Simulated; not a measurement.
# SiN2F6: one candidate structure, part 2 of 2

Aim: relax SiN2F6 from this start, Li2ZrF6 type (P-31m, No. 162), and see where it ends.

DFT PBE, scalar-relativistic, plane waves, PAW. The steps go on from the part before.

### Step 4. Full relaxation

The input, input.yaml:

```yaml
crystal:
  lattice:
    - [5.1078955107, 0.0, 0.0]
    - [-2.5539477554, 4.4235672722, 0.0]
    - [0.0, 0.0, 4.7550410151]
  atoms:
    - { symbol: Si, position: [0.0, 0.0, 0.0] }
    - { symbol: "N", position: [0.3333333333, 0.6666666667, 0.5], spin: 2.05 }
    - { symbol: "N", position: [0.6666666667, 0.3333333333, 0.5], spin: 2.05 }
    - { symbol: F, position: [0.2761228246, 0.0, 0.2057693023] }
    - { symbol: F, position: [0.0, 0.2761228246, 0.2057693023] }
    - { symbol: F, position: [0.7238771754, 0.7238771754, 0.2057693023] }
    - { symbol: F, position: [0.0, 0.7238771754, 0.7942306977] }
    - { symbol: F, position: [0.7238771754, 0.0, 0.7942306977] }
    - { symbol: F, position: [0.2761228246, 0.2761228246, 0.7942306977] }
basis:
  ecutwfc: 420
kpoints:
  mp_grid: { grid: [12, 12, 8] }
hamiltonian:
  xc: pbe
scf:
  occupations: { method: gaussian, width: 0.1 }
output:
  forces: true
  stress: true
  eigenvalues: true
  populations: true
magnetization:
  spin_polarized: true
relax:
  adjacent_minimum: "off"
  f_tol: 0.01
  max_steps: 80
  cell: { stress_tol: 0.05 }
```

Command:

```sh
$ dft run input.yaml --threads 1 --pin off --max-ram 2560MiB --backend cpu --events-out ev --progress --plain --runs-dir out
```

The log of the run:

```text
Warning: RAYON_NUM_THREADS=1 ignored (pool sized by the plan → 1); use --threads N
Engine: dft, aarch64-unknown-linux-gnu
Pseudopotentials: kind: paw
Pseudopotential: Si, paw, valence charge 4, recommended cutoff 420 eV (normal), Si.paw
Pseudopotential: N, paw, valence charge 5, recommended cutoff 420 eV (normal), N.paw
Pseudopotential: F, paw, valence charge 7, recommended cutoff 420 eV (normal), F.paw
Functional definition: PBE
  parameter kappa = 0.804
  parameter beta = 0.06672455060314922
  exchange = pbe_x(kappa = kappa, mu = beta*pi^2/3)
  correlation = pbe_c(beta = beta)
Crystal: 9 atoms, lattice volume = 107.441 Å³
Basis set: ecut = 420 eV, 2097 PW (Γ), exchange–correlation on 72×72×64 points (8 copies of the dense FFT grid, shifted against one another)
Bands: 40, of which v1, the nominal top of the filled ones, is band 28 counted from 1 (27 counted from 0)
Symmetry: 12 space group operations
Space group: P-31m (ITA 162), of the structure as read, at distance tolerance 4.8e-5 Å
Magnetic group: BNS 162.73 (UNI 1303), of the structure as read, at distance tolerance 4.8e-5 Å
k-points: 131 of 1152
Non-local potential: Si, projectors of the file, l = 0: 2, l = 1: 2, l = 2: 2
Non-local potential: N, projectors of the file, l = 0: 2, l = 1: 2, l = 2: 1
Non-local potential: F, projectors of the file, l = 0: 2, l = 1: 2, l = 2: 1
PAW form: soft (Blöchl's): semilocal exchange-correlation on the pseudo side does not see the compensation charge
PAW one-centre angular grid: Si, 110 points (default); XC on 64 Gauss nodes
PAW one-centre angular grid: N, 110 points (default); XC on 64 Gauss nodes
PAW one-centre angular grid: F, 110 points (default); XC on 64 Gauss nodes
Starting moments: Σ|m| = 4.1 μB on 2 of 9 sites
Initial wavefunctions: pseudopotential atomic-orbital guess
Functional: x = pbe(κ = 0.804, μ = 0.2195149727645171), c = pbe(β = 0.06672455060314922)
SCF iter   1: F=—  HF=-6242.492252 eV  |F-HF|=—  |Δ(HF+E_count)|=         —  Δρ=2.93e-2 (↑2.84e-2 ↓2.93e-2)  dr2=2.56e0  dr2_m=6.71e-2  M=4.000 μB ∫|m|=4.200 μB  β_m=1.00  ethr=3.10e-3  ⟨swp⟩=6.6  Hψ=47036  notcnv=0  defer=281
preconditioner: auto → Kerker (q_TF=auto, 2.448 Å⁻¹)  [metal: Δε(μ)=0.003 eV  Ē_g=17.424 eV  σ=0.100 eV  W_gap=0.02  n_scr=20 (ndim 8)  ℏωp=26.8 eV  f_vac=0.042  D(μ)=8.53/eV (n_scr^D=94)]
spin=Collinear: Kerker preconditioning applied to the charge; magnetization (m = ρ↑ − ρ↓) channel mixes plain (no charge-response kernel on spin).
SCF iter   2: F=—  HF=-6242.215406 eV  |F-HF|=—  |Δ(HF+E_count)|=   2.77e-1  Δρ=1.79e-2 (↑1.79e-2 ↓1.58e-2)  dr2=4.51e-1  dr2_m=3.86e-2  M=4.000 μB ∫|m|=4.483 μB  β_m=1.00  ethr=3.10e-3  ⟨swp⟩=2.2  Hψ=15106  notcnv=0  defer=1430
SCF iter   3: F=—  HF=-6242.244802 eV  |F-HF|=—  |Δ(HF+E_count)|=   2.94e-2  Δρ=1.24e-2 (↑1.24e-2 ↓9.70e-3)  dr2=1.78e-1  dr2_m=1.18e-2  M=4.000 μB ∫|m|=4.608 μB  β_m=1.00  ethr=8.06e-4  ⟨swp⟩=2.0  Hψ=10495  notcnv=0  defer=1430
SCF iter   4: F=—  HF=-6242.282214 eV  |F-HF|=—  |Δ(HF+E_count)|=   3.74e-2  Δρ=3.59e-3 (↑3.59e-3 ↓2.04e-3)  dr2=2.69e-2  dr2_m=1.14e-3  M=4.000 μB ∫|m|=4.575 μB  β_m=0.30  ethr=3.18e-4  ⟨swp⟩=2.0  Hψ=16539  notcnv=0  defer=1430
SCF iter   5: F=—  HF=-6242.304211 eV  |F-HF|=—  |Δ(HF+E_count)|=   2.20e-2  Δρ=1.84e-3 (↑1.84e-3 ↓1.49e-3)  dr2=5.90e-3  dr2_m=1.90e-4  M=4.000 μB ∫|m|=4.614 μB  β_m=1.00  ethr=4.80e-5  ⟨swp⟩=1.5  Hψ=10077  notcnv=0  defer=1430
SCF iter   6: F=—  HF=-6242.320795 eV  |F-HF|=—  |Δ(HF+E_count)|=   1.66e-2  Δρ=7.68e-4 (↑6.48e-4 ↓7.68e-4)  dr2=9.67e-4  dr2_m=1.25e-4  M=4.000 μB ∫|m|=4.634 μB  β_m=1.00  ethr=1.05e-5  ⟨swp⟩=2.1  Hψ=15357  notcnv=0  defer=1428
SCF iter   7: F=—  HF=-6242.327306 eV  |F-HF|=—  |Δ(HF+E_count)|=   6.51e-3  Δρ=8.64e-4 (↑8.64e-4 ↓2.60e-4)  dr2=1.15e-3  dr2_m=1.51e-4  M=4.000 μB ∫|m|=4.655 μB  β_m=1.00  ethr=1.73e-6  ⟨swp⟩=2.2  Hψ=14311  notcnv=0  defer=1428
SCF iter   8: F=—  HF=-6242.330176 eV  |F-HF|=—  |Δ(HF+E_count)|=   2.87e-3  Δρ=2.79e-4 (↑2.79e-4 ↓1.48e-4)  dr2=7.73e-5  dr2_m=9.20e-6  M=4.000 μB ∫|m|=4.651 μB  β_m=1.00  ethr=1.73e-6  ⟨swp⟩=2.0  Hψ=14212  notcnv=0  defer=1428
SCF iter   9: F=—  HF=-6242.331812 eV  |F-HF|=—  |Δ(HF+E_count)|=   1.64e-3  Δρ=2.26e-4 (↑2.26e-4 ↓1.40e-4)  dr2=6.05e-5  dr2_m=6.45e-6  M=4.000 μB ∫|m|=4.653 μB  β_m=0.30  ethr=1.38e-7  ⟨swp⟩=2.1  Hψ=15496  notcnv=0  defer=1428
Mixer restart at iter 9: flushing history
spin-set hold released at iteration 9 (site moments contracting): the magnetisation degrees of freedom join the quasi-Newton model from the next iteration; the mixer history was flushed
SCF iter  10: F=—  HF=-6242.332631 eV  |F-HF|=—  |Δ(HF+E_count)|=   8.19e-4  Δρ=2.11e-4 (↑2.11e-4 ↓1.08e-4)  dr2=4.34e-5  dr2_m=9.94e-6  M=4.000 μB ∫|m|=4.656 μB  β_m=0.65  ethr=1.08e-7  ⟨swp⟩=2.0  Hψ=12470  notcnv=0  defer=1428
SCF iter  11: F=—  HF=-6242.333471 eV  |F-HF|=—  |Δ(HF+E_count)|=   8.40e-4  Δρ=1.44e-4 (↑1.43e-4 ↓1.44e-4)  dr2=7.62e-5  dr2_m=1.93e-6  M=4.000 μB ∫|m|=4.659 μB  β_m=0.55  ethr=7.74e-8  ⟨swp⟩=2.0  Hψ=15691  notcnv=0  defer=1428
SCF iter  12: F=—  HF=-6242.333436 eV  |F-HF|=—  |Δ(HF+E_count)|=   3.57e-5  Δρ=6.87e-5 (↑6.87e-5 ↓3.83e-5)  dr2=8.37e-6  dr2_m=2.27e-6  M=4.000 μB ∫|m|=4.662 μB  β_m=0.75  ethr=7.74e-8  ⟨swp⟩=2.7  Hψ=16219  notcnv=0  defer=1428
SCF iter  13: F=—  HF=-6242.333436 eV  |F-HF|=—  |Δ(HF+E_count)|=   7.40e-7  Δρ=2.06e-5 (↑2.06e-5 ↓1.87e-5)  dr2=2.52e-6  dr2_m=1.85e-7  M=4.000 μB ∫|m|=4.662 μB  β_m=0.88  ethr=1.49e-8  ⟨swp⟩=1.5  Hψ=11661  notcnv=0  defer=1428
SCF iter  14: F=—  HF=-6242.333437 eV  |F-HF|=—  |Δ(HF+E_count)|=   3.01e-7  Δρ=1.16e-5 (↑1.16e-5 ↓7.11e-6)  dr2=4.42e-7  dr2_m=3.59e-8  M=4.000 μB ∫|m|=4.662 μB  β_m=0.94  ethr=4.50e-9  ⟨swp⟩=2.8  Hψ=16033  notcnv=0  defer=1428
SCF iter  15: F=-6242.333437 eV  HF=-6242.333437 eV  |F-HF|=1.36e-8  |Δ(HF+E_count)|=   8.50e-8  Δρ=3.81e-6 (↑3.81e-6 ↓2.06e-6)  dr2=3.97e-8  dr2_m=1.17e-9  M=4.000 μB ∫|m|=4.662 μB  ethr=1.79e-10  ⟨swp⟩=9.7  Hψ=53200  notcnv=0
SCF 1 converged in 15 iterations: F = -6242.333437 eV  dr2 = 3.97e-8
relax step   1: F+E_penalty+E_count = -6242.33343672 eV  Δ(F+E_penalty+E_count) = +0.000e0 eV  max|allowed force component| = 2.433e-2 eV/Å  Δτ_max = 0.0000 Å  P = -0.183 GPa  Ω = 107.441 Å³  (15 SCF iters, dr2 threshold 1.00e-7 eV, accepted)
[... 15 lines left out ...]
relax step   2: F+E_penalty+E_count = -6242.33478258 eV  Δ(F+E_penalty+E_count) = -1.346e-3 eV  max|allowed force component| = 1.319e-2 eV/Å  Δτ_max = 0.0061 Å  P = -0.075 GPa  Ω = 107.363 Å³  energy of the carried Pulay correction = +4.048e-4 eV  (6 SCF iters, dr2 threshold 2.54e-7 eV, accepted)
[... 12 lines left out ...]
relax step   3: F+E_penalty+E_count = -6242.33494839 eV  Δ(F+E_penalty+E_count) = -1.658e-4 eV  max|allowed force component| = 3.072e-3 eV/Å  Δτ_max = 0.0037 Å  P = -0.012 GPa  Ω = 107.360 Å³  energy of the carried Pulay correction = +4.205e-4 eV  (6 SCF iters, dr2 threshold 3.42e-8 eV, accepted)
[... 11 lines left out ...]
relax step   4: F+E_penalty+E_count = -6242.33473531 eV  Δ(F+E_penalty+E_count) = +2.131e-4 eV  max|allowed force component| = 2.982e-3 eV/Å  Δτ_max = 0.0000 Å  P = -0.017 GPa  Ω = 107.360 Å³  stress off target by 8.28e-2 GPa  SCF on the basis re-selected at this cell (its energy is not comparable with the rows above)  (6 SCF iters)
[... 16 lines left out ...]
relax step   5: F+E_penalty+E_count = -6242.33466287 eV  Δ(F+E_penalty+E_count) = +7.244e-5 eV  max|allowed force component| = 1.442e-3 eV/Å  Δτ_max = 0.0022 Å  P = +0.007 GPa  Ω = 107.391 Å³  energy of the carried Pulay correction = -1.370e-4 eV  (8 SCF iters, dr2 threshold 1.71e-8 eV, accepted)
[... 9 lines left out ...]
relax step   6: F+E_penalty+E_count = -6242.33478741 eV  Δ(F+E_penalty+E_count) = -1.245e-4 eV  max|allowed force component| = 1.433e-3 eV/Å  Δτ_max = 0.0000 Å  P = +0.009 GPa  Ω = 107.391 Å³  stress off target by 2.85e-2 GPa  SCF on the basis re-selected at this cell (its energy is not comparable with the rows above)  (5 SCF iters)
basis re-selected at this cell: Δ(F+E_penalty+E_count) = -1.245e-4 eV, ΔP = +0.002 GPa vs the last step (what re-selecting the basis moved, of the pressure what is left beyond the Pulay correction that the steps carried, after the strain that the cell walked since its last selection, with what the two solves' SCF thresholds leave and, on support functions, any second-order correction that the steps lacked; it is no measure of the basis error at this ecutwfc). This SCF's stress stands 2.85e-2 GPa from its target on what of the cell is left free (relax.cell.stress_tol is 5.00e-2 GPa) and its largest allowed force component is 1.43e-3 eV/Å (relax.f_tol is 1.00e-2 eV/Å): within both
SCF converged after 5 iterations
Magnetization: 4.0000 μB (30.0000 up, 26.0000 down)
Absolute magnetization: 4.6768 μB (∫|ρ↑−ρ↓|, with the PAW one-centre terms)
Spin contamination: 0.3086 ħ² per cell (⟨S²⟩ above its minimum at these occupations)
Per-site moments (μB) at R_I (Å): [(0.011728422004122838, 0.7076983710714324), (1.8604656477848212, 0.9608633234861385), (1.8604656477848212, 0.960863323486138), (-0.03440738030486173, 0.7076983710714324), (-0.034407380304861575, 0.7076983710714324), (-0.03440738030486161, 0.7076983710714329), (-0.03440738030486163, 0.707698371071433), (-0.03440738030486178, 0.7076983710714327), (-0.03440738030486161, 0.7076983710714327)]
Free energy (F): -6242.334787 eV
Harris-Foulkes:  -6242.334787 eV  (|F-HF|=8.19e-12)
Internal energy: -6242.298261 eV  (E = F + TS)
E sigma→0 (E₀):  -6242.316524 eV
Entropy (-TS):   -0.036527 eV (-4.059 meV/atom)
Fermi energy:    0.488657 eV
--- Per-component energies (eV) ---
  E_band       = -383.949127
  E_kinetic    = 1512.292538
  E_local      = -4223.130550  (includes V_loc(G=0)·N_el)
  E_nonlocal   = 560.058635
  E_hartree    = 1498.686267
  E_xc         = -642.901084
  E_vxc        = -798.161063  (∫ρ·V_xc dr)
  E_paw        = -1965.859545  (= ΣΔE_a)
  E_vpaw       = -432.393574  (= ΣTr[D̂ρ^β])
  E_aug_tail   = 0.012327  (compensation charges beyond the density's cutoff)
  E_ewald      = -2981.456849
  E_smearing   = -0.036527  (= −TS)
  E_closure    = -0.000000  (closes the sum)
  Σ components = -6242.334787   (vs F -6242.334787, Δ=0.00e0)
--- Forces (eV/Å), atoms counted from 1 ---
  atom   1  Si     0.00000000     0.00000000     0.00000000
  atom   2  N      0.00000000    -0.00000000     0.00000000
  atom   3  N     -0.00000000     0.00000000    -0.00000000
  atom   4  F      0.00131977     0.00000000    -0.00143337
  atom   5  F     -0.00065989     0.00114296    -0.00143337
  atom   6  F     -0.00065989    -0.00114296    -0.00143337
  atom   7  F      0.00065989    -0.00114296     0.00143337
  atom   8  F     -0.00131977    -0.00000000     0.00143337
  atom   9  F      0.00065989     0.00114296     0.00143337
  max |Σ_I F_I| component: 9.11e-18 eV/Å
--- Stress (GPa, compression-positive) ---
        0.027603      -0.000000       0.000000
       -0.000000       0.027603       0.000000
        0.000000       0.000000      -0.028528
  P = ⅓ Tr σ = 0.0089 GPa (0.089 kbar)
--- Band table (eV; the first three rows and the last of 262) ---
  k-point 0 ↑: bands = ["-22.2211", "-20.9326", "-20.9326", "-20.9024", "-20.4615", "-20.4615", "-12.9686", "-12.3380", "-5.9766", "-4.3963", "-4.2947", "-4.2947", "-3.6083", "-3.6083", "-3.1265", "-2.5022", "-2.5022", "-2.0129", "-2.0129", "-2.0043", "-1.3208", "-1.2456", "-0.9459", "-0.9459", "-0.9042", "-0.9042", "0.1511", "0.3807", "0.3807", "0.5545", "0.5545", "0.9965", "9.2983", "12.8291", "14.1218", "14.6882", "14.6882", "15.0175", "15.6910", "16.1473"]
[... 3 lines left out ...]
--- Relaxed structure (4 steps of the walk, 4 accepted, 2 SCFs on fresh bases) ---
  F+E_penalty+E_count = -6242.33478741 eV   max|allowed force component| = 1.433e-3 eV/Å   (the final SCF, on the basis selected at the relaxed cell)
  cell:  # Å, volume = 107.3908 Å³
    - [5.129644346435774, 2.8990332554025815e-11, 7.635779859755689e-19]
    - [-2.564822173242994, 4.44240231637811, 4.985414105792189e-30]
    - [7.108298581872004e-19, 4.103978099831186e-19, 4.712615384450637]
  atoms:
    - { symbol: Si, position: [1.6678443978166747e-20, -3.2679573016808317e-20, -3.546839464474651e-20] }
    - { symbol: N, position: [0.33333333333333326, 0.6666666666666666, 0.4999999999999999] }
    - { symbol: N, position: [0.6666666666666667, 0.33333333333333326, 0.4999999999999999] }
    - { symbol: F, position: [0.2746556550539685, -1.5349925073851851e-19, 0.20773965449591925] }
    - { symbol: F, position: [-3.8382790741625807e-20, 0.27465565505396844, 0.20773965449591925] }
    - { symbol: F, position: [0.7253443449460314, 0.7253443449460313, 0.20773965449591925] }
    - { symbol: F, position: [-1.1116868358136442e-16, 0.7253443449460314, 0.7922603455040805] }
    - { symbol: F, position: [0.7253443449460315, 8.814010495447919e-20, 0.7922603455040805] }
    - { symbol: F, position: [0.2746556550539685, 0.27465565505396844, 0.7922603455040805] }
--- Löwdin populations: 9 sites ---
  site symbol       q [e]    m [muB]
     0     Si      2.0846     0.0211
     1      N      4.6596     2.1157
     2      N      4.6596     2.1157
     3      F      7.3770    -0.0485
     4      F      7.3770    -0.0485
     5      F      7.3770    -0.0485
     6      F      7.3770    -0.0485
     7      F      7.3770    -0.0485
     8      F      7.3770    -0.0485
  spilling = 0.005968 (of n_electrons = 56.000000)
```

It took 7 min on 1 thread of Arm Neoverse V2, shared host; peak memory 0.93 GiB.

Relaxation path:

| step | energy from step 1 (eV/cell) | largest force component (eV/Å) | pressure (GPa) | volume (Å³) |
| --- | --- | --- | --- | --- |
| 1 | 0.0000 | 0.0243 | -0.18 | 107.44 |
| 2 | -0.0013 | 0.0132 | -0.07 | 107.36 |
| 3 | -0.0015 | 0.0031 | -0.01 | 107.36 |
| 4 | -0.0013 | 0.0030 | -0.02 | 107.36 |
| 5 | -0.0012 | 0.0014 | 0.01 | 107.39 |
| 6 | -0.0013 | 0.0014 | 0.01 | 107.39 |

Step 1 is the start. Steps 4, 6 each repeat the geometry before them on a plane-wave basis chosen anew, so the energy can jump there without any move.

|  | before | after | change |
| --- | --- | --- | --- |
| a (Å) | 5.108 | 5.130 | +0.4 % |
| b (Å) | 5.108 | 5.130 | +0.4 % |
| c (Å) | 4.755 | 4.713 | -0.9 % |
| volume (Å³/atom) | 11.94 | 11.93 | 0.0 % |
| shortest distance (Å) | 1.717 | 1.716 | -0.1 % |
| space group (0.01 Å) | P-31m | P-31m | same |

Forces and stress were held to the start's 12 operations: a distortion of lower symmetry was not tested.

Site by site:

| atom | moment in the atom's sphere (μB) | Löwdin electrons |
| --- | --- | --- |
| Si1 | 0.01 | 2.08 |
| N2 | 1.86 | 4.66 |
| N3 | 1.86 | 4.66 |
| F4 | -0.03 | 7.38 |
| F5 | -0.03 | 7.38 |
| F6 | -0.03 | 7.38 |
| F7 | -0.03 | 7.38 |
| F8 | -0.03 | 7.38 |
| F9 | -0.03 | 7.38 |

The Löwdin counts miss 0.33 of the 56 electrons, which the atomic orbitals do not span, so they are no charges.

### Step 5. Results

What follows sums up all 2 parts. Changes of volume or cell count from the first structure of part 1.

Formation energies count from the elements, computed with the same settings in runs not shown here.

```
                          quantity                                                                       value
                              cell  a = 5.130 Å, b = 5.130 Å, c = 4.713 Å, α = 90.00°, β = 90.00°, γ = 120.00°
                       space group                                                             P-31m (No. 162)
                            volume                                                               11.93 Å³/atom
                   gap on the mesh                                                                none (metal)
formation energy from the elements                                                              -0.547 eV/atom
                    largest moment                                                                     1.86 μB
```

What this shows: The space group stayed P-31m, and from the first guess the volume went from 11.95 to 11.93 Å³/atom. With -0.55 eV/atom it lies under the elements, which doesn't yet make it stable against other compounds of them.
